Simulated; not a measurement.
I need an atomisation energy of CH6FNSi, SMILES NC(F)[SiH3]. Use the program through its Python package. Use (for the species named): Hartree-Fock, def2-TZVP basis, multiplicity 1.

```yaml
atoms:
  - { symbol: N, position_ang: [-0.4689, 1.1685, -0.9103] }
  - { symbol: C, position_ang: [0.5713, 0.4228, -0.3619] }
  - { symbol: F, position_ang: [1.1758, -0.1495, -1.4308] }
  - { symbol: Si, position_ang: [0.0999, -0.9100, 0.8048] }
  - { symbol: H, position_ang: [-1.0558, 0.6100, -1.5640] }
  - { symbol: H, position_ang: [-1.1409, 1.5547, -0.1886] }
  - { symbol: H, position_ang: [1.3168, 1.0943, 0.1335] }
  - { symbol: H, position_ang: [-0.8935, -1.8351, 0.1421] }
  - { symbol: H, position_ang: [-0.6949, -0.3044, 2.0066] }
  - { symbol: H, position_ang: [1.1731, -1.7025, 1.3715] }
```

`ch6fnsi.py`
```python
"""Atomisation energy of CH6FNSi at the given geometry."""

from collections import Counter
from dataclasses import dataclass

import dft as az


@dataclass
class Settings:
    basis: str = "def2-TZVP"
    functional: str = "hf"


opts = Settings()


def energy(molecule, charge=0, unpaired=0):
    calc = molecule.calculation().basis(gaussian=opts.basis).functional(opts.functional)
    if charge:
        calc = calc.charge(charge)
    if unpaired:
        calc = calc.spin("collinear", total=unpaired)
    return calc.run(threads=1, pin="off").report["free_energy_ev"]

system = (
    az.Crystal.molecule()
    .atom("N", [-0.4689, 1.1685, -0.9103])
    .atom("C", [0.5713, 0.4228, -0.3619])
    .atom("F", [1.1758, -0.1495, -1.4308])
    .atom("Si", [0.0999, -0.91, 0.8048])
    .atom("H", [-1.0558, 0.61, -1.564])
    .atom("H", [-1.1409, 1.5547, -0.1886])
    .atom("H", [1.3168, 1.0943, 0.1335])
    .atom("H", [-0.8935, -1.8351, 0.1421])
    .atom("H", [-0.6949, -0.3044, 2.0066])
    .atom("H", [1.1731, -1.7025, 1.3715])
)

# Hund ground states
unpaired = {"N": 3, "C": 2, "F": 1, "Si": 2, "H": 1}
counts = Counter(site.symbol for site in system.cartesian_sites)
atom_energy = {s: energy(az.Crystal.molecule().atom(s, (0, 0, 0)), 0, unpaired[s]) for s in counts}
whole = energy(system, 0, 0)
for s, e in atom_energy.items():
    print(f"{s:2s} x{counts[s]}  {e:14.5f} eV")
print(f"CH6FNSi: {whole:.5f} eV")
split = sum(counts[s] * e for s, e in atom_energy.items()) - whole
print(f"atomisation energy (no zero-point term): {split:.3f} eV, {split / sum(counts.values()):.3f} eV an atom")
```

`python ch6fnsi.py` gives:
```text
N  x1     -1480.37413 eV
C  x1     -1025.66459 eV
F  x1     -2705.13284 eV
Si x1     -7860.03036 eV
H  x6       -13.60052 eV
CH6FNSi: -13176.69395 eV
atomisation energy (no zero-point term): 23.889 eV, 2.389 eV an atom
```

23.889 eV from the electronic energies, without the zero-point term.

Total energies depend on the basis set; only differences at equal settings carry meaning. The geometry is a force-field or estimated start, not a minimum of this method, and the basis set is short of its limit. All parts are taken at fixed geometry, without zero-point energy. Hartree-Fock leaves correlation out, so bond, atomisation and ionisation energies come out well too low. Finished in 4.6 s on 1 thread of Arm Neoverse N1, with other jobs on the host, peak memory 0.3 GiB.
